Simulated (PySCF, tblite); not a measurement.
**C3H13Ge2NSi: geometry, infrared bands and NMR shifts**

Aim: predict the infrared bands and NMR shifts of C3H13Ge2NSi (`C/N=C/[CH2][Ge@@H]([SiH3])[GeH3]`).

Programs: tblite 0.8.0 and PySCF 2.14.0, with density-fitted response routines of our own. Each step states its level of theory. These are calculated values for one molecule in the gas phase, unless marked as measured. Atoms count from 0, in the outputs and in this text.

**1. The starting structure**

20 atoms, charge 0, multiplicity 1; geometry from: force field or distance geometry start.

Bonds of the start (Å): C0–N1 1.45, N1–C2 1.27, C2–C3 1.51, C3–Ge4 1.96, Ge4–Si5 2.31, Ge4–Ge6 2.39, C0–H7 1.12, C0–H8 1.11, C0–H9 1.11, C2–H10 1.09, C3–H11 1.10, C3–H12 1.10, Ge4–H13 1.55, Si5–H14 1.48, Si5–H15 1.46, Si5–H16 1.47, Ge6–H17 1.55, Ge6–H18 1.55, Ge6–H19 1.55.

**2. Relaxing the molecule with GFN2-xTB**

The job: settings as JSON, then the geometry in Å.

```
{"job": {"kind": "relax", "xc": "GFN2-xTB", "basis": "xTB"}, "charge": 0, "multiplicity": 1}
C      2.582200     0.752100     1.214000
N      1.737500     0.245700     0.144700
C      1.075500     1.014400    -0.613400
C      0.213600     0.452900    -1.713800
Ge    -1.301000    -0.525700    -0.943000
Si    -0.581900    -2.471500     0.066200
Ge    -2.399100     0.853200     0.666600
H      1.961800     1.330600     1.945000
H      3.369500     1.409900     0.796900
H      3.050700    -0.094400     1.748000
H      1.113600     2.096100    -0.498500
H     -0.180800     1.266100    -2.336000
H      0.810900    -0.236700    -2.330400
H     -2.287500    -0.885700    -2.087700
H      0.304700    -2.125100     1.195700
H      0.154000    -3.287800    -0.895700
H     -1.738500    -3.215600     0.572200
H     -1.392300     1.210500     1.788900
H     -2.908800     2.147700    -0.007600
H     -3.589200     0.073900     1.285000
```

On the command line:

```console
$ OMP_NUM_THREADS=1 python probes_run.py task.json out
```

The driver reads the jobs from task.json and runs them one after another.

The log of the run:

```text
step      E/eV     max force
  0    -585.67445    1.043
  1    -585.74260    0.618
  2    -585.80756    0.682
  3    -585.83448    0.598
  4    -585.86184    0.437
  5    -585.88710    0.385
  6    -585.90240    0.297
  7    -585.91651    0.337
  8    -585.92492    0.249
  9    -585.93245    0.236
 10    -585.93873    0.219
 11    -585.94449    0.214
 12    -585.94959    0.226
 13    -585.95406    0.177
 14    -585.95722    0.107
 15    -585.95897    0.111
 16    -585.95998    0.097
 17    -585.96081    0.065
 18    -585.96161    0.070
 19    -585.96237    0.093
 20    -585.96317    0.094
 21    -585.96412    0.087
 22    -585.96539    0.105
 23    -585.96705    0.126
 24    -585.96901    0.137
 25    -585.97109    0.152
 26    -585.97313    0.120
 27    -585.97492    0.093
 28    -585.97634    0.089
 29    -585.97750    0.090
 30    -585.97870    0.096
 31    -585.98025    0.145
 32    -585.98226    0.179
 33    -585.98457    0.173
 34    -585.98687    0.136
 35    -585.98906    0.103
 36    -585.99122    0.125
 37    -585.99348    0.135
 38    -585.99601    0.127
 39    -585.99933    0.155
 40    -586.00416    0.222
 41    -586.01127    0.280
 42    -586.02151    0.355
 43    -586.03510    0.360
 44    -586.04835    0.527
 45    -586.00074    1.767
 46    -586.06782    0.353
 47    -586.07456    0.201
 48    -586.08340    0.208
 49    -586.09671    0.632
 50    -586.10837    0.226
 51    -586.11713    0.180
 52    -586.13619    0.296
 53    -586.14303    0.197
 54    -586.14917    0.192
 55    -586.15863    0.274
 56    -586.16231    0.238
 57    -586.16635    0.160
 58    -586.16984    0.101
 59    -586.17175    0.113
 60    -586.17431    0.112
 61    -586.17654    0.122
 62    -586.17874    0.112
 63    -586.18098    0.113
 64    -586.18375    0.129
 65    -586.18688    0.128
 66    -586.18988    0.142
 67    -586.19217    0.166
 68    -586.19389    0.120
 69    -586.19531    0.092
 70    -586.19662    0.072
 71    -586.19742    0.068
 72    -586.19813    0.081
 73    -586.19881    0.061
 74    -586.19949    0.061
 75    -586.20007    0.050
 76    -586.20050    0.048
 77    -586.20085    0.044
 78    -586.20123    0.052
 79    -586.20170    0.059
 80    -586.20230    0.067
 81    -586.20288    0.053
 82    -586.20334    0.051
 83    -586.20372    0.053
 84    -586.20416    0.049
 85    -586.20473    0.058
 86    -586.20534    0.053
 87    -586.20582    0.060
 88    -586.20619    0.059
 89    -586.20665    0.057
 90    -586.20734    0.072
 91    -586.20819    0.061
 92    -586.20891    0.055
 93    -586.20932    0.042
 94    -586.20958    0.058
 95    -586.20991    0.042
 96    -586.21042    0.055
 97    -586.21099    0.050
 98    -586.21141    0.048
 99    -586.21173    0.040
100    -586.21198    0.033
101    -586.21220    0.029
102    -586.21237    0.028
103    -586.21250    0.025
104    -586.21264    0.029
105    -586.21279    0.034
106    -586.21293    0.029
107    -586.21306    0.025
108    -586.21318    0.026
109    -586.21333    0.032
110    -586.21353    0.038
111    -586.21378    0.054
112    -586.21403    0.058
113    -586.21424    0.044
114    -586.21442    0.038
115    -586.21462    0.035
116    -586.21491    0.038
117    -586.21535    0.054
118    -586.21596    0.062
119    -586.21666    0.062
120    -586.21728    0.067
121    -586.21771    0.048
122    -586.21810    0.050
123    -586.21868    0.063
124    -586.21957    0.112
125    -586.22069    0.142
126    -586.22171    0.118
127    -586.22229    0.092
128    -586.22209    0.107
129    -586.22315    0.048
130    -586.22342    0.045
131    -586.22434    0.069
132    -586.22471    0.059
133    -586.22543    0.065
134    -586.22611    0.086
135    -586.22680    0.059
136    -586.22748    0.060
137    -586.22815    0.052
138    -586.22878    0.054
139    -586.22943    0.067
140    -586.23020    0.074
141    -586.23097    0.093
142    -586.23183    0.053
143    -586.23239    0.056
144    -586.23279    0.049
145    -586.23350    0.068
146    -586.23456    0.085
147    -586.23529    0.109
148    -586.23664    0.101
149    -586.23735    0.077
150    -586.23846    0.058
151    -586.23925    0.075
152    -586.24072    0.090
153    -586.24242    0.087
154    -586.24338    0.073
155    -586.24412    0.063
156    -586.24465    0.044
157    -586.24505    0.025
158    -586.24520    0.030
159    -586.24533    0.023
160    -586.24548    0.024
161    -586.24564    0.029
162    -586.24582    0.026
163    -586.24596    0.024
164    -586.24607    0.019
165    -586.24616    0.018
166    -586.24625    0.019
167    -586.24634    0.023
168    -586.24645    0.026
169    -586.24657    0.024
170    -586.24669    0.022
171    -586.24679    0.022
172    -586.24688    0.024
173    -586.24698    0.031
174    -586.24709    0.026
175    -586.24717    0.021
176    -586.24725    0.019
177    -586.24732    0.023
178    -586.24741    0.025
179    -586.24752    0.029
180    -586.24762    0.030
181    -586.24770    0.021
182    -586.24776    0.020
183    -586.24781    0.015
184    -586.24785    0.017
185    -586.24790    0.015
186    -586.24795    0.024
187    -586.24800    0.024
188    -586.24804    0.019
189    -586.24808    0.015
190    -586.24812    0.011
191    -586.24814    0.011
192    -586.24816    0.010
193    -586.24819    0.009
```

The steps of the relaxation: (not every step is listed)

```tsv
step	energy from step 0 (eV)	largest force (eV/Å)
0	0.0000	1.0429
1	-0.0682	0.6179
2	-0.1331	0.6817
3	-0.1600	0.5980
4	-0.1874	0.4371
5	-0.2127	0.3851
6	-0.2279	0.2966
7	-0.2421	0.3367
8	-0.2505	0.2488
26	-0.2987	0.1197
44	-0.3739	0.5270
62	-0.5043	0.1116
80	-0.5279	0.0672
98	-0.5370	0.0484
116	-0.5405	0.0378
134	-0.5517	0.0856
152	-0.5663	0.0899
170	-0.5722	0.0225
188	-0.5736	0.0187
189	-0.5736	0.0149
190	-0.5737	0.0114
191	-0.5737	0.0114
192	-0.5737	0.0103
193	-0.5737	0.0088
```

Close pairs (by a distance rule), those that changed most:

```tsv
bond	before (Å)	after (Å)	change (Å)
Ge6–H17	1.549	1.500	-0.049
Ge4–Si5	2.307	2.349	+0.043
Ge6–H19	1.551	1.510	-0.041
Ge6–H18	1.546	1.505	-0.041
C3–Ge4	1.961	2.000	+0.039
C2–C3	1.506	1.476	-0.030
C0–H7	1.120	1.091	-0.029
C0–N1	1.454	1.430	-0.024
```

The final coordinates are the input of the step that follows.

**3. Harmonic vibrations with GFN2-xTB**

The job: settings as JSON, then the geometry in Å.

```
{"job": {"kind": "ir", "xc": "GFN2-xTB", "basis": "xTB"}, "charge": 0, "multiplicity": 1}
C      1.965616     0.986438     1.245006
N      0.986123     0.566697     0.291584
C      1.104963     0.837018    -0.931137
C      0.045847     0.380827    -1.852716
Ge    -1.248577    -0.636305    -0.717503
Si    -0.287452    -2.650185     0.017793
Ge    -2.010449     0.943612     0.904405
H      1.474382     1.623992     1.981618
H      2.803574     1.529950     0.790192
H      2.340365     0.104466     1.765837
H      1.962485     1.395734    -1.334068
H     -0.409874     1.247347    -2.337125
H      0.485104    -0.221496    -2.650847
H     -2.419332    -0.906598    -1.686598
H     -0.139933    -2.678510     1.472225
H      1.037362    -2.820749    -0.584176
H     -1.104506    -3.799857    -0.377515
H     -1.469987     0.711326     2.284466
H     -1.618849     2.362955     0.591498
H     -3.502009     1.034016     1.124024
```

The log of the run:

```text
mode    cm-1     km/mol
  1      34.1      0.09
  2      49.0      0.01
  3      64.7      0.68
  4      70.9      0.69
  5      87.5      0.10
  6     124.4      3.40
  7     133.0      2.59
  8     142.3      3.49
  9     205.3      6.35
 10     242.7      1.82
 11     246.7      6.40
 12     329.7     17.36
 13     363.5      1.43
 14     392.4     29.61
 15     402.5     18.79
 16     455.2     27.35
 17     468.3     16.07
 18     518.3     11.17
 19     598.5     52.12
 20     613.4    570.91
 21     666.7    207.98
 22     701.8    173.20
 23     780.1    435.56
 24     784.3    122.98
 25     788.7    195.15
 26     809.1    390.53
 27     849.3      2.89
 28     877.5    142.34
 29     879.2    126.48
 30     986.5     20.71
 31    1074.0      2.32
 32    1080.4     13.69
 33    1093.9      0.08
 34    1145.6     19.29
 35    1217.5     10.99
 36    1315.2     26.19
 37    1392.0      0.13
 38    1428.6     14.54
 39    1456.4      3.00
 40    1473.8      7.80
 41    1706.8    544.55
 42    1742.9     64.78
 43    1871.6    317.52
 44    1962.0    564.93
 45    2002.7    514.52
 46    2232.0    222.75
 47    2237.7    333.15
 48    2260.8    276.74
 49    2824.8    165.07
 50    2905.5     93.92
 51    2931.5     28.90
 52    2955.6     26.55
 53    2985.6     15.25
 54    3001.4     16.05
```

Which atoms move in the most intense modes:

```tsv
cm⁻¹	km/mol	atoms
613	570.9	H13 78 %
780	435.6	H14 33 %, H15 23 %, H16 16 %
809	390.5	H17 26 %, H18 26 %, H19 25 %
1707	544.5	H13 98 %
1872	317.5	H19 55 %, H18 30 %, H17 14 %
1962	564.9	H18 54 %, H19 41 %
2003	514.5	H17 80 %, H18 15 %
2238	333.1	H16 89 %
```

**4. NMR shieldings: PBE0/pcSseg-1**

Settings changed since step 3:

```diff
@@ -1,2 +1,2 @@
-{"job": {"kind": "ir", "xc": "GFN2-xTB", "basis": "xTB"}, "charge": 0, "multiplicity": 1}
+{"job": {"kind": "nmr", "xc": "PBE0", "basis": "pcSseg-1"}, "charge": 0, "multiplicity": 1}
 C      1.965616     0.986438     1.245006
```

With the program's defaults for keys left out, this is: GIAO PBE0/pcSseg-1 NMR shielding, non-relativistic, gas phase.

The log of the run:

```text
coarse grid: 74040 points
cycle   1  E = -4618.9481347206  dE = -8.581e-01  |g| = 1.194e+00  |ddm| = 4.168e+00
cycle   2  E = -4618.9093982190  dE =  3.874e-02  |g| = 1.177e+00  |ddm| = 1.214e+00
cycle   3  E = -4619.0349034985  dE = -1.255e-01  |g| = 1.951e-01  |ddm| = 8.290e-01
cycle   4  E = -4619.0402246450  dE = -5.321e-03  |g| = 1.087e-01  |ddm| = 2.025e-01
cycle   5  E = -4619.0425406715  dE = -2.316e-03  |g| = 1.529e-02  |ddm| = 9.240e-02
cycle   6  E = -4619.0426066905  dE = -6.602e-05  |g| = 3.452e-03  |ddm| = 2.057e-02
cycle   7  E = -4619.0426092958  dE = -2.605e-06  |g| = 1.080e-03  |ddm| = 3.691e-03
final grid: 152456 points
cycle   8  E = -4619.0425545827  dE =  3.635e-08  |g| = 1.359e-03  |ddm| = 3.815e-03
cycle   9  E = -4619.0425543158  dE =  2.668e-07  |g| = 1.823e-03  |ddm| = 3.367e-03
cycle  10  E = -4619.0425549981  dE = -6.822e-07  |g| = 1.502e-04  |ddm| = 1.821e-03
cycle  11  E = -4619.0425550025  dE = -4.457e-09  |g| = 5.181e-05  |ddm| = 1.539e-04
cycle  12  E = -4619.0425550031  dE = -5.648e-10  |g| = 6.305e-06  |ddm| = 4.665e-05
converged SCF energy = -4619.0425550031

GIAO shielding tensors (ppm)
atom      isotropic    diamagn.    paramagn.     s11        s22        s33       span
  0 C      138.379     245.303    -106.924    113.907    120.101    181.130     67.223
  1 N     -101.997     333.739    -435.736   -401.644   -125.060    220.712    622.355
  2 C       14.733     256.183    -241.450    -78.349     11.519    111.028    189.377
  3 C      155.182     256.566    -101.384    137.549    145.476    182.522     44.972
  4 Ge    1611.801    2757.062   -1145.261   1557.282   1602.869   1675.252    117.970
  5 Si     448.617     880.181    -431.564    430.240    439.042    476.569     46.329
  6 Ge    1643.257    2755.320   -1112.062   1590.702   1602.564   1736.505    145.802
  7 H       27.960      29.680      -1.720     23.756     27.976     32.149      8.394
  8 H       28.560      28.567      -0.006     25.453     26.439     33.788      8.335
  9 H       28.001      29.651      -1.650     24.103     27.193     32.709      8.606
 10 H       23.613      31.455      -7.841     22.560     23.101     25.178      2.618
 11 H       29.440      32.044      -2.605     25.264     26.948     36.106     10.842
 12 H       29.484      32.137      -2.653     24.960     27.127     36.366     11.407
 13 H       27.681      30.181      -2.500     21.111     21.744     40.189     19.078
 14 H       28.029      28.936      -0.907     23.789     26.616     33.681      9.891
 15 H       28.373      29.215      -0.843     24.174     26.966     33.977      9.803
 16 H       28.015      28.491      -0.477     23.890     25.166     34.987     11.097
 17 H       28.349      30.205      -1.856     21.471     23.676     39.900     18.428
 18 H       28.713      30.191      -1.478     21.708     24.560     39.871     18.163
 19 H       28.291      29.269      -0.978     21.099     22.052     41.721     20.622
```

It took 1.9 min on 1 thread of Arm Neoverse N1, shared host; peak memory 1.1 GiB.

Shifts follow as δ = σ(reference) − σ, with reference shieldings (ppm) from runs at the same level and on the same kind of geometry: 1H TMS 31.72, 13C TMS 186.9, 29Si TMS 349.2, 15N NH3 267.7, 73Ge GeMe4 1331. The references are single molecules in the gas phase, so shifts against H2O, NH3, PH3, H3PO4 or CFCl3 are not on the usual liquid scales and can be off by tens of ppm. Atoms listed in one row are averaged.

```tsv
atoms	environment	σ (ppm)	δ (ppm)
C2	C=N carbon	14.7	172.2
C0	methyl carbon bonded to N	138.4	48.5
C3	sp3 CH2 bonded to Ge	155.2	31.7
H10	hydrogen on a C=N carbon	23.61	8.10
H13	hydrogen on a germanium bonded to C, Ge, Si	27.68	4.04
H14, H15, H16	hydrogen on a silicon bonded to Ge	28.14	3.58
H7, H8, H9	hydrogen on a methyl carbon bonded to N	28.17	3.54
H17, H18, H19	hydrogen on a germanium bonded to Ge	28.45	3.27
H11	hydrogen on an sp3 CH2 bonded to Ge	29.44	2.28
H12	hydrogen on an sp3 CH2 bonded to Ge	29.48	2.23
N1	imine nitrogen	-102.0	369.7
Ge4	germanium bonded to C, Ge, Si, H	1612	-281
Ge6	germanium bonded to Ge, 3 H	1643	-312
Si5	silicon bonded to Ge, 3 H	448.6	-99.5
```

The run also stored atomic charges by several schemes (e):

```tsv
atoms	Mulliken	IAO	Hirshfeld	ESP fit
C0	-0.08	-0.30	-0.07	-0.39
N1	-0.51	-0.27	-0.10	-0.12
C2	0.14	0.05	0.05	0.21
C3	-0.45	-0.50	-0.16	-0.43
Ge4	-0.12	0.26	0.18	0.16
Si5	0.42	0.33	0.21	0.25
Ge6	0.08	0.22	0.18	0.10
```

Mayer bond orders: C0–N1 1.00, N1–C2 1.85, C2–C3 0.98, C3–Ge4 0.91, Ge4–Si5 0.89, Ge4–Ge6 0.90.

**5. What came out**

| quantity | value |
| --- | --- |
| strongest single infrared mode (GFN2-xTB) | 613 cm⁻¹, 571 km/mol |
| zero-point energy (GFN2-xTB) | 85.7 kcal/mol |
| 13C shifts against TMS (PBE0/pcSseg-1) | 172.2, 48.5, 31.7 ppm |
| 1H shifts against TMS (PBE0/pcSseg-1, means over atoms taken as alike) | 8.10, 4.04, 3.58, 3.54, 3.27, 2.28, 2.23 ppm |
| 15N shifts against NH3 (PBE0/pcSseg-1) | 369.7 ppm |
| 73Ge shifts against GeMe4 (PBE0/pcSseg-1) | -281, -312 ppm |
| 29Si shifts against TMS (PBE0/pcSseg-1) | -99.5 ppm |

What this shows: Over 193 steps the energy fell by 0.574 eV; of the close pairs, Ge6–H17 changed most, 1.549 to 1.500 Å. No mode is imaginary among the 54: a minimum at this level. The strongest single mode, at 613 cm⁻¹, moves mainly H13. GFN2-xTB is a fitted tight-binding method: band positions and strengths are rough. Its intensities can rank the bands wrongly. At PBE0/pcSseg-1: The largest span, 622 ppm, is at N1, where the paramagnetic term is -436 ppm. Spin-orbit coupling is left out, which matters for shieldings and couplings at and beside the heavy atoms.
